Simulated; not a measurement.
# La2MnVO6 (P2_1/c): energies of magnetic orders

Method: DFT PBE, scalar-relativistic, plane waves, PAW.

**1. Starting point**

It takes space group P2_1/c (No. 14, monoclinic). The conventional cell has a = 5.592 Å, b = 5.658 Å, c = 9.675 Å, α = 90.00°, β = 125.17°, γ = 90.00°. Around La (site symmetry 1) lie 6 O at 2.40 to 2.68 Å. Mn (site symmetry -1) has 6 O at 2.09 to 2.12 Å as nearest neighbours. V (site symmetry -1) has 6 O at 1.97 to 1.99 Å as nearest neighbours. O (site symmetry 1) is surrounded by 1 V at 1.99 Å and 1 Mn at 2.09 Å and 2 La at 2.40 to 2.51 Å. O (site symmetry 1) is surrounded by 1 V at 1.97 Å and 1 Mn at 2.12 Å and 2 La at 2.44 to 2.68 Å. Around O (site symmetry 1) lie 1 V at 1.99 Å and 1 Mn at 2.12 Å and 2 La at 2.43 to 2.65 Å.

Coordinates:

```cif
data_structure
_symmetry_space_group_name_H-M 'P2_1/c'
_symmetry_Int_Tables_number 14
_cell_length_a 5.5922
_cell_length_b 5.6576
_cell_length_c 9.6752
_cell_angle_alpha 90.000
_cell_angle_beta 125.174
_cell_angle_gamma 90.000
_cell_volume 250.22
loop_
_atom_site_label
_atom_site_type_symbol
_atom_site_symmetry_multiplicity
_atom_site_Wyckoff_symbol
_atom_site_fract_x
_atom_site_fract_y
_atom_site_fract_z
_atom_site_occupancy
La1 La 4 e 0.25892 0.54725 0.75018 1
Mn1 Mn 2 c 0.00000 0.50000 0.00000 1
V1 V 2 b 0.50000 0.00000 0.00000 1
O1 O 4 e 0.82819 0.01879 0.24318 1
O2 O 4 e 0.74191 0.69752 0.45715 1
O3 O 4 e 0.65121 0.28336 0.95246 1
```

This cell comes from an earlier session at PBE: 12.511 Å³/atom at 0.00 GPa, on a 6×4×4 mesh.

**2. Ferrimagnetic, in the primitive chemical cell**

The input, input.yaml:

```yaml
crystal:
  lattice:
    - [5.5922173643, 0.0, 0.0041931003]
    - [0.0, 5.65757745, 0.0]
    - [-5.5793816221, 0.0, 7.9044400227]
  atoms:
    - { symbol: La, position: [0.2589234573, 0.547245708, 0.7501845474] }
    - { symbol: La, position: [0.7410765427, 0.452754292, 0.2498154526] }
    - { symbol: La, position: [0.7410765427, 0.047245708, 0.7498154526] }
    - { symbol: La, position: [0.2589234573, 0.952754292, 0.2501845474] }
    - { symbol: Mn, position: [0.0, 0.5, 0.0], spin: 5.0 }
    - { symbol: Mn, position: [0.0, 0.0, 0.5], spin: 5.0 }
    - { symbol: V, position: [0.5, 0.0, 0.0], spin: -1.0 }
    - { symbol: V, position: [0.5, 0.5, 0.5], spin: -1.0 }
    - { symbol: O, position: [0.8281933519, 0.0187876016, 0.2431782866] }
    - { symbol: O, position: [0.8281933519, 0.4812123984, 0.7431782866] }
    - { symbol: O, position: [0.1718066481, 0.9812123984, 0.7568217134] }
    - { symbol: O, position: [0.1718066481, 0.5187876016, 0.2568217134] }
    - { symbol: O, position: [0.7419072123, 0.6975198944, 0.4571488191] }
    - { symbol: O, position: [0.2580927877, 0.1975198944, 0.0428511809] }
    - { symbol: O, position: [0.2580927877, 0.3024801056, 0.5428511809] }
    - { symbol: O, position: [0.7419072123, 0.8024801056, 0.9571488191] }
    - { symbol: O, position: [0.6512080764, 0.2833568185, 0.9524571249] }
    - { symbol: O, position: [0.6512080764, 0.2166431815, 0.4524571249] }
    - { symbol: O, position: [0.3487919236, 0.7833568185, 0.5475428751] }
    - { symbol: O, position: [0.3487919236, 0.7166431815, 0.0475428751] }
basis:
  ecutwfc: 420
  ecutrho_ratio: 4
kpoints:
  mp_grid: { grid: [6, 4, 4] }
hamiltonian:
  xc: pbe
scf:
  occupations: { method: gaussian, width: 0.05 }
  lower_state_search: "off"
output:
  forces: true
  stress: true
  eigenvalues: true
  populations: true
magnetization:
  spin_polarized: true
```

Launch:

```
dft run input.yaml --threads 8 --pin off --max-ram 22528MiB --backend cpu --events-out ev --progress --plain --runs-dir out
```

What time and memory should one allow on 8 threads of Arm Neoverse V1, shared host?

About 62 s, with a peak of 2.7 GiB.
